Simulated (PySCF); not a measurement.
**One shape, several levels: CH5FGeO (SMILES [CH3][GeH]([OH])[F])**

We compute a comparison of 4 runs (HF/STO-3G, PBE0/def2-SVP, PBE/cc-pVTZ, MP2/def2-SVP) of CH5FGeO. The job is set up through a Python script.

The results are computed with PySCF 2.14.0.

1 further run of the same task is left out (set aside as unsound or not needed).

### Step 1. The molecule

The species is CH5FGeO (9 atoms), meant as a singlet with charge 0. SMILES: `[CH3][GeH]([OH])[F]`. The shape is that of a PBE0-D4/def2-TZVP optimisation. This is one conformer, not always the lowest.

Bond lengths: C1–Ge2 1.923 Å, Ge2–O3 1.766 Å, Ge2–F4 1.745 Å, C1–H5 1.090 Å, C1–H6 1.091 Å, C1–H7 1.090 Å, Ge2–H8 1.538 Å, O3–H9 0.960 Å. Some angles: C1–Ge2–O3 107.0°, C1–Ge2–F4 108.4°, O3–Ge2–F4 106.8°, C1–Ge2–H8 118.4°, O3–Ge2–H8 111.2°, F4–Ge2–H8 104.4°, Ge2–C1–H5 108.9°, Ge2–C1–H6 110.1°, Ge2–C1–H7 110.2°, Ge2–O3–H9 113.6°.

### Step 2. Energy and gradient at HF/STO-3G (run 1)

calc.py

```python
# [CH3][GeH]([OH])[F]
from pyscf import gto, scf

system = gto.Mole()
system.atom = '''
C       -0.669000       0.976900      -0.584200
Ge       0.088300      -0.643700       0.121500
O        1.270000      -0.170700       1.345500
F        0.974400      -1.438600      -1.153800
H        0.138900       1.624900      -0.924600
H       -1.237900       1.493500       0.189700
H       -1.327100       0.751300      -1.423500
H       -0.865500      -1.725100       0.656800
H        1.716500      -0.914700       1.755500
'''
system.spin = 0
system.basis = 'sto-3g'
system.charge = 0
system.verbose = 3
system.max_memory = 1860
system.build()

calc0 = scf.RHF(system)
calc0.conv_tol = 1e-10
calc0.kernel()
if not calc0.converged:
    calc0 = calc0.newton().run(calc0.mo_coeff, calc0.mo_occ)

e_tot = calc0.e_tot
print('E = %.10f Eh' % e_tot)
grad = calc0.nuc_grad_method().kernel()
calc0.analyze()
```

On the command line:

```sh
$ OMP_NUM_THREADS=1 python calc.py
```

Standard output:

```text
converged SCF energy = -2263.98694925139
E = -2263.9869492514 Eh
--------------- RHF gradients ---------------
         x                y                z
0 C    -0.0030146839     0.0137643513    -0.0088944732
1 Ge    -0.0140447480     0.0321298985    -0.0025361148
2 O     0.0290021139    -0.0270895385     0.0279057468
3 F     0.0137615987    -0.0149733764    -0.0223924069
4 H     0.0087593047     0.0018968754    -0.0012296207
5 H    -0.0032226669     0.0004718064     0.0089900615
6 H    -0.0039698853    -0.0058027937    -0.0055532482
7 H    -0.0181437582    -0.0294731869     0.0114585362
8 H    -0.0091272751     0.0290759638    -0.0077484808
----------------------------------------------
**** MO energy ****
MO #1   energy= -400.599445797496  occ= 2
MO #2   energy= -50.4412767788176  occ= 2
MO #3   energy= -45.5055083879757  occ= 2
MO #4   energy= -45.5051483982953  occ= 2
MO #5   energy= -45.5047373205721  occ= 2
MO #6   energy= -25.8018809166543  occ= 2
MO #7   energy= -20.1768330669637  occ= 2
MO #8   energy= -11.0076177852265  occ= 2
MO #9   energy= -6.52629670917707  occ= 2
MO #10  energy= -4.56823467508357  occ= 2
MO #11  energy= -4.56779301153718  occ= 2
MO #12  energy= -4.56685323562682  occ= 2
MO #13  energy= -1.40141424235671  occ= 2
MO #14  energy= -1.22759661663848  occ= 2
MO #15  energy= -0.91145883122255  occ= 2
MO #16  energy= -0.710253725034977 occ= 2
MO #17  energy= -0.709604521073335 occ= 2
MO #18  energy= -0.707300111417332 occ= 2
MO #19  energy= -0.706735742108538 occ= 2
MO #20  energy= -0.704054342002969 occ= 2
MO #21  energy= -0.630843347456973 occ= 2
MO #22  energy= -0.554811713905923 occ= 2
MO #23  energy= -0.534482464433742 occ= 2
MO #24  energy= -0.511542056820573 occ= 2
MO #25  energy= -0.458448297775599 occ= 2
MO #26  energy= -0.446763896013261 occ= 2
MO #27  energy= -0.412046512562942 occ= 2
MO #28  energy= -0.370545383961406 occ= 2
MO #29  energy= -0.353235640513315 occ= 2
MO #30  energy= -0.344118915784218 occ= 2
MO #31  energy= 0.431012884194155  occ= 0
MO #32  energy= 0.4541919545421    occ= 0
MO #33  energy= 0.474128607582743  occ= 0
MO #34  energy= 0.560535460038147  occ= 0
MO #35  energy= 0.709567383469387  occ= 0
MO #36  energy= 0.723491377094942  occ= 0
MO #37  energy= 0.740683783533503  occ= 0
MO #38  energy= 0.750156684986898  occ= 0
 ** Mulliken atomic charges  **
charge of    0C =     -0.25668
charge of    1Ge =      0.79377
charge of    2O =     -0.36572
charge of    3F =     -0.27599
charge of    4H =      0.04361
charge of    5H =      0.03997
charge of    6H =      0.03884
charge of    7H =     -0.13586
charge of    8H =      0.11807
Dipole moment(X, Y, Z, Debye): -1.17045, -0.47859,  0.57667
```

Wall time 5.1 s (1 thread of Intel Xeon at 2.50GHz (Skylake/Cascade Lake), shared host); peak memory 0.12 GiB.

### Step 3. Energy and gradient at PBE0/def2-SVP (run 2)

calc.py

```python
from pyscf import gto, dft

molecule = gto.M(
    atom='''
C     -0.669000     0.976900    -0.584200
Ge     0.088300    -0.643700     0.121500
O      1.270000    -0.170700     1.345500
F      0.974400    -1.438600    -1.153800
H      0.138900     1.624900    -0.924600
H     -1.237900     1.493500     0.189700
H     -1.327100     0.751300    -1.423500
H     -0.865500    -1.725100     0.656800
H      1.716500    -0.914700     1.755500
''',
    max_memory=1860,
    basis='def2-svp',
    charge=0,
    spin=0,
    verbose=3,
)

mf = dft.RKS(molecule)
mf.xc = 'pbe0'
mf.conv_tol = 1e-10
mf.grids.level = 5
mf.kernel()
if not mf.converged:
    mf = mf.newton().run(mf.mo_coeff, mf.mo_occ)

e_final = mf.e_tot
print('Final energy', e_final)
grad = mf.nuc_grad_method().kernel()
mf.analyze()
```

On the command line:

```sh
$ OMP_NUM_THREADS=1 python calc.py
```

Standard output:

```text
converged SCF energy = -2292.33664186743
[... 12 lines left out ...]
MO #3   energy= -44.4195636691767  occ= 2
[... 11 lines left out ...]
MO #15  energy= -1.26661275043087  occ= 2
[... 11 lines left out ...]
MO #27  energy= -0.397106582102243 occ= 2
[... 11 lines left out ...]
MO #39  energy= 0.230648978039987  occ= 0
[... 11 lines left out ...]
MO #51  energy= 0.674380217426712  occ= 0
[... 11 lines left out ...]
MO #63  energy= 1.32065503487119   occ= 0
[... 11 lines left out ...]
MO #75  energy= 1.91860536719113   occ= 0
[... 11 lines left out ...]
MO #87  energy= 2.73561747792684   occ= 0
[... 11 lines left out ...]
MO #99  energy= 3.72759319304281   occ= 0
[... 10 lines left out ...]
Dipole moment(X, Y, Z, Debye): -1.48611,  0.22902,  1.03623
```

Wall time 65 s (1 thread of Intel Xeon at 2.50GHz (Skylake/Cascade Lake), shared host); peak memory 0.98 GiB.

### Step 4. Energy and gradient at PBE/cc-pVTZ (run 3)

run.py

```python
import pyscf.grad
from pyscf import gto, dft

mol = gto.M(
    atom='''
C     -1.264227     1.846073    -1.103978
Ge     0.166863    -1.216417     0.229602
O      2.399952    -0.322576     2.542627
F      1.841349    -2.718560    -2.180366
H      0.262483     3.070616    -1.747241
H     -2.339292     2.822306     0.358481
H     -2.507856     1.419751    -2.690025
H     -1.635558    -3.259967     1.241172
H      3.243715    -1.728532     3.317414
''',
    verbose=3,
    max_memory=1860,
    unit='bohr',
    basis='cc-pvtz',
)

ks = dft.RKS(mol)
ks.xc = 'pbe'
ks.conv_tol = 1e-10
ks.grids.level = 5
ks.kernel()
if not ks.converged:
    ks = ks.newton().run(ks.mo_coeff, ks.mo_occ)

etot = ks.e_tot
print('E = %.10f Eh' % etot)
grad = ks.Gradients().kernel()
dip = ks.dip_moment()
pop, q = ks.mulliken_pop()
```

On the command line:

```sh
$ OMP_NUM_THREADS=1 python run.py
```

Standard output:

```text
converged SCF energy = -2292.83220149029
[... 9 lines left out ...]
Dipole moment(X, Y, Z, Debye): -1.40345,  0.33352,  0.95016
[... 213 lines left out ...]
charge of    8H =      0.18757
```

It took 10 min on 1 thread of Intel Xeon at 2.50GHz (Skylake/Cascade Lake), shared host; peak memory 1.7 GiB.

### Step 5. Energy and gradient at MP2/def2-SVP (run 4)

calc.py

```python
# [CH3][GeH]([OH])[F]
from pyscf import gto, scf, mp

mol = gto.Mole()
mol.atom = '''
C     -1.264227     1.846073    -1.103978
Ge     0.166863    -1.216417     0.229602
O      2.399952    -0.322576     2.542627
F      1.841349    -2.718560    -2.180366
H      0.262483     3.070616    -1.747241
H     -2.339292     2.822306     0.358481
H     -2.507856     1.419751    -2.690025
H     -1.635558    -3.259967     1.241172
H      3.243715    -1.728532     3.317414
'''
mol.max_memory = 1860
mol.charge = 0
mol.unit = 'bohr'
mol.basis = 'def2-svp'
mol.spin = 0
mol.verbose = 4
mol.build()

mf = scf.RHF(mol)
mf.conv_tol = 1e-10
mf.kernel()
if not mf.converged:
    mf = mf.newton().run(mf.mo_coeff, mf.mo_occ)

pt = mp.MP2(mf, frozen=12).run()
etot = pt.e_tot
print('E = %.10f Eh' % etot)
grad = pt.nuc_grad_method().kernel()
mf.analyze()
```

On the command line:

```sh
$ OMP_NUM_THREADS=1 python calc.py
```

Standard output:

```text
PySCF version 2.14.0

[... 84 lines left out ...]
Total Energy =                       -2290.085754241784343
[... 14 lines left out ...]
MO #8   energy= -11.239526823856   occ= 2
[... 12 lines left out ...]
MO #21  energy= -0.744931626380254 occ= 2
[... 12 lines left out ...]
MO #34  energy= 0.230535282336341  occ= 0
[... 12 lines left out ...]
MO #47  energy= 0.758287460745569  occ= 0
[... 12 lines left out ...]
MO #60  energy= 1.48527517561177   occ= 0
[... 12 lines left out ...]
MO #73  energy= 2.06393874173431   occ= 0
[... 12 lines left out ...]
MO #86  energy= 2.96573622265396   occ= 0
[... 12 lines left out ...]
MO #99  energy= 4.11636836000353   occ= 0
[... 111 lines left out ...]
Dipole moment(X, Y, Z, Debye): -1.79024,  0.14089,  1.15194
```

Run time: 39 s. Hardware: 1 thread of Intel Xeon at 2.50GHz (Skylake/Cascade Lake), shared host; peak memory 1.1 GiB.

### Step 6. The series

```
run          level  integration grid  frozen core orbitals   energy (Eh)  dipole moment (D) of the reference  HOMO energy (eV)  LUMO energy (eV)  wall time
  1      HF/STO-3G                 –                     –  -2263.986949                                1.39             -9.36             11.73      5.1 s
  2  PBE0/def2-SVP                 5                     –  -2292.336642                                1.83             -8.76              1.15       65 s
  3    PBE/cc-pVTZ                 5                     –  -2292.832201                                1.73             -7.26             -0.24     10 min
  4   MP2/def2-SVP                 –                    12  -2290.836143                                2.13            -12.48              4.44       39 s
```

### Step 7. Summary of results

```
                                           quantity           value
                                run 4: total energy  -2290.83614 Eh
        run 4: dipole moment (Hartree–Fock density)          2.13 D
         run 4: HOMO energy (Hartree–Fock orbitals)       -12.48 eV
         run 4: LUMO energy (Hartree–Fock orbitals)         4.44 eV
       run 4: HOMO–LUMO gap (Hartree–Fock orbitals)        16.92 eV
run 4: correlation energy (12 core orbitals frozen)      -750.4 mEh
                    run 4: largest force on an atom      0.352 eV/Å
```

In words: Over runs 1, 2, 3 the dipole moment (its size) runs from 1.39 D (HF/STO-3G) to 1.83 D (PBE0/def2-SVP). The two ends differ in method and basis. Over runs 1, 2, 3 the HOMO–LUMO gap runs from 7.02 eV (PBE/cc-pVTZ) to 21.09 eV (HF/STO-3G). Totals of different functionals can't be ranked against each other. In run 1 the basis is minimal, so the values are rough. All runs together took 12 min, the longest 10 min.
